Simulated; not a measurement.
This script for vertical energies of changing the electron count of C2H7FSn, SMILES FC[CH2][SnH3] with the program through its Python package holds a mistake.

Input file `c2h7fsn.xyz`:
```text
11

F     0.53940    2.24780    1.29900
C    -0.14160    1.36830    0.46960
C     0.60730    0.06620    0.46380
Sn   -0.25040   -1.36750   -0.79080
H    -1.16720    1.19230    0.82680
H    -0.18750    1.79210   -0.56360
H     0.71700   -0.33630    1.51510
H     1.71020    0.25510    0.09830
H    -1.94380   -1.64900   -0.15660
H    -0.39430   -0.75340   -2.39770
H     0.57610   -2.87260   -0.74340
```

`ip_c2h7fsn.py`
```python
# -*- coding: utf-8 -*-
"""Removing and adding an electron on C2H7FSn at fixed geometry."""

import dft


def single_point(molecule, charge=0, unpaired=0):
    calc = (
        molecule.calculation()
        .basis(gaussian="def2-SVPD")
        .functional("hf")
        .stress()
    )
    if charge:
        calc = calc.charge(charge)
    if unpaired:
        calc = calc.spin("collinear", total=unpaired)
    return calc.run(threads=1, pin="off").report["free_energy_ev"]

system = dft.Crystal.molecule_from_extxyz("c2h7fsn.xyz")

# delta-SCF style differences, no relaxation
parent = single_point(system, 0, 0)
cation = single_point(system, 1, 1)
print(f"E(N)   = {parent:.5f} eV")
print(f"E(N-1) = {cation:.5f} eV  (1 unpaired)")
print(f"vertical ionisation energy {cation - parent:.3f} eV")
anion = single_point(system, -1, 1)
print(f"E(N+1) = {anion:.5f} eV  (1 unpaired)")
print(f"vertical electron affinity {parent - anion:.3f} eV" + ("" if anion < parent else " (unbound in this basis)"))
print(f"fundamental gap IP - EA = {cation + anion - 2 * parent:.3f} eV")
```

```console
$ python ip_c2h7fsn.py
Traceback (most recent call last):
  File "ip_c2h7fsn.py", line 23, in <module>
    parent = single_point(system, 0, 0)
  File "ip_c2h7fsn.py", line 18, in single_point
    return calc.run(threads=1, pin="off").report["free_energy_ev"]
           ~~~~~~~~^^^^^^^^^^^^^^^^^^^^^^
  ...
dft.RefusalError: invalid value for `basis.gaussian`: such a run doesn't read output.stress; remove what it names
$ echo $?
1
```
(Library frames cut from the traceback.)

Why does it end like this?

The fault: a molecule has no stress. The change:

```diff
--- before
+++ after
@@ -11,3 +11,2 @@
         .functional("hf")
-        .stress()
     )
```

The mended script runs so:

```console
$ python ip_c2h7fsn.py
E(N)   = -10678.17739 eV
E(N-1) = -10668.13202 eV  (1 unpaired)
vertical ionisation energy 10.045 eV
E(N+1) = -10676.45471 eV  (1 unpaired)
vertical electron affinity -1.723 eV (unbound in this basis)
fundamental gap IP - EA = 11.768 eV
```

What to keep in mind:
- Total energies depend on the basis set; only differences at equal settings carry meaning.
- The geometry is a force-field or estimated start, not a minimum of this method, and the basis set is short of its limit. All parts are taken at fixed geometry, without zero-point energy. At an unrelaxed start these energies can be a whole eV from those at the minimum, and a small affinity can change sign.
- def2 sets replace the cores of elements past krypton by effective core potentials.
- Hartree-Fock leaves correlation out, so bond, atomisation and ionisation energies come out well too low.
- A negative electron affinity means that the anion is unbound here; its size hangs on the basis and tends to about zero as the basis grows, and so does its part in any gap built on it.
- Hardware and time: 45 s on 1 thread of Intel(R) Xeon(R) Processor @ 2.30GHz, on a shared host, peak memory 0.7 GiB.
